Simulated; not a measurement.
# CSSi: geometry optimisation

The task: find the minimum of CSSi nearest to the start.

Program: an electronic-structure code. Level of theory: RKS wB97X-V/def2-SVPD. These are calculated values, not measurements.

1 further run of the same task is left out (set aside as unsound or not needed).

## (1) Starting geometry

SMILES `C1#[Si]S1`, 3 atoms, charge 0, spin multiplicity 1.

Atoms are counted from 1 here; the program's logs count them from 0.

Bond lengths: C1–Si2 1.965 Å, C1–S3 1.732 Å, Si2–S3 2.159 Å. Angles: Si2–C1–S3 71.1°, C1–Si2–S3 49.4°, C1–S3–Si2 59.5°.

Coordinates:

```xyz
3
CSSi
C     0.6054    0.6875    0.4096
Si   -1.0718    0.3305   -0.5507
S     0.4664   -1.0180    0.1411
```

## (2) Relaxation

Input file input.yaml:

```yaml
crystal:
  periodic: [false, false, false]
  atoms:
    - { symbol: C, position_ang: [0.605434, 0.687534, 0.409601] }
    - { symbol: Si, position_ang: [-1.07185, 0.330477, -0.550659] }
    - { symbol: S, position_ang: [0.466406, -1.018011, 0.141058] }
basis:
  gaussian: { orbitals: def2-SVPD }
hamiltonian:
  xc: { name: wB97X-V }
output:
  forces: true
relax:
  f_tol: 0.003
  max_steps: 120
```

Started as:

```bash
dft run input.yaml --threads 1 --pin off --max-ram 2560MiB --backend cpu --events-out ev --progress --plain --runs-dir out
```

Standard output (excerpt; [...] marks lines left out):

```text
Warning: RAYON_NUM_THREADS=1 ignored (pool sized by the plan → 1); use --threads N
[...]
Functional definition: wB97X-V
[...]
      + integral(e_c_pw_opposite_spin*poly(b97_u_opposite, cos0, cos1)) + vv10(b, c)
722 factors; integrals over basis functions are off by at most 4.3e-4 eV
260 factors; integrals over basis functions are off by at most 9.4e-7 eV
[...]
mean field -19736.19441284 eV, -725.2917669989 hartree, gradient 3.2e-5 eV, S^2 0.000000; 0 other end points of the search recorded, 0 dependent functions left out
[...]
reference -19736.19441086 eV, -725.2917669261 hartree; 18, 18 occupied and 53, 53 virtual orbitals, 722 factors
relax step   1: F+E_penalty+E_count = -19736.19441284 eV  Δ(F+E_penalty+E_count) = +0.000e0 eV  max|allowed force component| = 8.790e-1 eV/Å  Δτ_max = 0.0000 Å  (32 SCF iters, accepted)
[...]
relax step   4: F+E_penalty+E_count = -19736.22094143 eV  Δ(F+E_penalty+E_count) = -5.750e-5 eV  max|allowed force component| = 1.296e-2 eV/Å  Δτ_max = 0.0018 Å  (30 SCF iters, accepted)
[...]
relax step   5: F+E_penalty+E_count = -19736.22094717 eV  Δ(F+E_penalty+E_count) = -5.749e-6 eV  max|allowed force component| = 1.509e-4 eV/Å  Δτ_max = 0.0004 Å  (27 SCF iters, accepted)
722 factors; integrals over basis functions are off by at most 4.4e-4 eV
260 factors; integrals over basis functions are off by at most 9.0e-7 eV
mean field -19736.22094717 eV, -725.2927421176 hartree, gradient 1.2e-5 eV, S^2 0.000000; 1 other end points of the search recorded, 0 dependent functions left out
[...]
reference -19736.22094519 eV, -725.2927420447 hartree; 18, 18 occupied and 53, 53 virtual orbitals, 722 factors
Total energy: -19736.22094519 eV, -725.2927420447 hartree
Atom 0 at     0.592608     0.678421     0.401539 Å, force    -0.000089    -0.000151    -0.000066 eV/Å
Atom 1 at    -1.050778     0.325370    -0.539676 Å, force     0.000091     0.000005     0.000050 eV/Å
Atom 2 at     0.458159    -1.003791     0.138138 Å, force    -0.000002     0.000146     0.000015 eV/Å
Dipole moment:    -0.350527    -0.221477    -0.217237 e Å
```

It took 48 s on 1 thread of Arm Neoverse N1, shared host; peak memory 0.17 GiB.

The steps of the relaxation:

```csv
step,energy from step 1 (eV),largest force component (eV/Å)
1,0.0000,0.8790
2,-0.0212,0.4000
3,-0.0265,0.0335
4,-0.0265,0.0130
5,-0.0265,0.0002
```

Distances of close pairs at the start and the end, largest changes first:

```csv
bond,before (Å),after (Å),change (Å)
C1–Si2,1.965,1.926,-0.039
Si2–S3,2.159,2.122,-0.037
C1–S3,1.732,1.708,-0.024
```

## (3) What came out

```
             quantity      value
        energy gained  0.0265 eV
root mean square move    0.020 Å
        dipole moment     2.25 D
```

**Reading.** Bond lengths: C1–Si2 1.926 Å, C1–S3 1.708 Å, Si2–S3 2.122 Å. Angles: Si2–C1–S3 71.2°, C1–Si2–S3 49.6°, C1–S3–Si2 59.2°. No frequencies were computed here.
